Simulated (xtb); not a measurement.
# GaPH6 (Ga(PH3)H3): GFN2-xTB

Wanted: a geometry optimisation of GaPH6 (Ga(PH3)H3). 

Program for the calculation: xtb 6.7.1.

3 further runs of the same task are left out: 1 that didn't finish, 2 set aside as unsound or not needed.

## (1) The structure to begin with

The species is GaPH6 (8 atoms), meant as a singlet with charge 0. SMILES: `[H][Ga]([H])([H])<-[PH3]`. Geometry: a GFN2-xTB relaxation, a rough one for these elements and not checked as a minimum. The run starts from this shape.

Bond lengths: Ga1–P2 2.518 Å, P2–H3 1.382 Å, P2–H4 1.382 Å, P2–H5 1.382 Å, Ga1–H6 1.542 Å, Ga1–H7 1.541 Å, Ga1–H8 1.542 Å. Some angles: Ga1–P2–H3 121.9°, Ga1–P2–H4 120.0°, Ga1–P2–H5 121.7°, P2–Ga1–H6 97.3°, P2–Ga1–H7 97.9°, P2–Ga1–H8 97.2°, H3–P2–H4 95.6°, H3–P2–H5 95.6°, H4–P2–H5 95.6°, H6–Ga1–H7 118.4°.

## (2) A structure relaxation at GFN2-xTB

Input file struc.xyz:

```xyz
8
GaH6P
Ga    -0.00489000     0.01016000    -1.45259000
P     -0.00053000     0.00350000     1.06530000
H      0.67259000     0.96333000     1.79785000
H      0.51816000    -1.07812000     1.75168000
H     -1.17239000     0.07571000     1.79470000
H      1.52409000    -0.01141000    -1.65001000
H     -0.75196000     1.34218000    -1.65930000
H     -0.78508000    -1.30535000    -1.64763000
```

Run with:

```bash
$ xtb struc.xyz --opt vtight > run.log
```

The program printed:

```text
* xtb version 6.7.1
[...]
          :  # basis functions                  26          :
[...]
          :  # electrons                        14          :
[...]
          :  Hamiltonian                  GFN2-xTB          :
[...]
          :  net charge                          0          :
          :  unpaired electrons                  0          :
[...]
   *** convergence criteria satisfied after 13 iterations ***
[...]
   *** GEOMETRY OPTIMIZATION CONVERGED AFTER 18 ITERATIONS ***
[...]
   *** convergence criteria satisfied after 3 iterations ***
[...]
         ::                     SUMMARY                     ::
         :::::::::::::::::::::::::::::::::::::::::::::::::::::
         :: total energy              -6.742012871487 Eh    ::
         :: gradient norm              0.000055781090 Eh/a0 ::
         :: HOMO-LUMO gap              4.571478141879 eV    ::
         ::.................................................::
         :: SCC energy                -6.787326455194 Eh    ::
         :: -> isotropic ES            0.018134746452 Eh    ::
         :: -> anisotropic ES          0.003249552648 Eh    ::
         :: -> anisotropic XC          0.002877357355 Eh    ::
         :: -> dispersion             -0.003803032904 Eh    ::
         :: repulsion energy           0.045313583708 Eh    ::
         :: add. restraining           0.000000000000 Eh    ::
         :: total charge               0.000000000000 e     ::
         :::::::::::::::::::::::::::::::::::::::::::::::::::::
[...]
         7        2.0000           -0.4157099             -11.3120 (HOMO)
         8                         -0.2477112              -6.7406 (LUMO)
[...]
     #   Z          covCN         q      C6AA      α(0)
     1  31 Ga       3.596    -0.078   220.855    33.327
     2  15 P        3.805     0.046   158.186    22.593
     3   1 H        0.977     0.091     1.862     2.132
     4   1 H        0.977     0.084     1.932     2.172
     5   1 H        0.977     0.090     1.877     2.141
     6   1 H        0.907    -0.079     4.873     3.453
     7   1 H        0.908    -0.075     4.772     3.417
     8   1 H        0.907    -0.079     4.890     3.459
[...]
     #   Z sym  total        # sym  WBO       # sym  WBO       # sym  WBO
 ---------------------------------------------------------------------------
     1  31 Ga   3.137 --     7 H    0.832     6 H    0.825     8 H    0.824
                             2 P    0.536
     2  15 P    3.458 --     4 H    0.937     5 H    0.932     3 H    0.931
                             1 Ga   0.536
     3   1 H    0.992 --     2 P    0.931
     4   1 H    0.993 --     2 P    0.937
     5   1 H    0.992 --     2 P    0.932
     6   1 H    0.994 --     1 Ga   0.825
     7   1 H    0.994 --     1 Ga   0.832
     8   1 H    0.994 --     1 Ga   0.824
 ---------------------------------------------------------------------------
[...]
molecular dipole:
                 x           y           z       tot (Debye)
 q only:       -0.003       0.017       1.926
   full:        0.006      -0.008       1.830       4.652
molecular quadrupole (traceless):
[...]
          | TOTAL ENERGY               -6.742012871487 Eh   |
          | GRADIENT NORM               0.000055781090 Eh/α |
          | HOMO-LUMO GAP               4.571478141879 eV   |
           -------------------------------------------------
[...]
```

Standard error:

```text
normal termination of xtb
```

Wall time 0.21 s (1 thread of Intel Xeon at 2.50GHz (Skylake/Cascade Lake), shared host).

Step by step:

```csv
step,energy from the first frame kept (eV)
0,0.0000
1,0.0000
2,0.0000
3,0.0000
4,0.0000
5,0.0000
6,-0.0001
7,-0.0001
8,-0.0001
9,-0.0001
10,-0.0001
11,-0.0002
12,-0.0002
13,-0.0002
14,-0.0003
15,-0.0003
16,-0.0003
17,-0.0003
```

After the run. Bond lengths: Ga1–P2 2.519 Å, P2–H3 1.382 Å, P2–H4 1.383 Å, P2–H5 1.382 Å, Ga1–H6 1.543 Å, Ga1–H7 1.540 Å, Ga1–H8 1.544 Å. Some angles: Ga1–P2–H3 125.6°, Ga1–P2–H4 114.3°, Ga1–P2–H5 123.4°, P2–Ga1–H6 96.5°, P2–Ga1–H7 100.0°, P2–Ga1–H8 95.8°, H3–P2–H4 95.5°, H3–P2–H5 95.6°, H4–P2–H5 95.5°, H6–Ga1–H7 118.5°.

## (3) Outcome

At GFN2-xTB:

| quantity | value |
| --- | --- |
| total energy at the end | -6.74201 Eh |
| dipole moment | 4.65 D |
| HOMO energy | -11.31 eV |
| LUMO energy | -6.74 eV |
| HOMO–LUMO gap | 4.57 eV |
| dispersion energy | -9.98 kJ/mol |
| mean polarisability (D4 model) | 72.7 bohr³ |

What this shows: At the final geometry: Bond lengths: Ga1–P2 2.519 Å, P2–H3 1.382 Å, P2–H4 1.383 Å, P2–H5 1.382 Å, Ga1–H6 1.543 Å, Ga1–H7 1.540 Å, Ga1–H8 1.544 Å. Some angles: Ga1–P2–H3 125.6°, Ga1–P2–H4 114.3°, Ga1–P2–H5 123.4°, P2–Ga1–H6 96.5°, P2–Ga1–H7 100.0°, P2–Ga1–H8 95.8°, H3–P2–H4 95.5°, H3–P2–H5 95.6°, H4–P2–H5 95.5°, H6–Ga1–H7 118.5°. The optimisation took 18 steps and changed the energy by -0.000 eV. Mulliken charges run from -0.08 on H8 to +0.09 on H3.
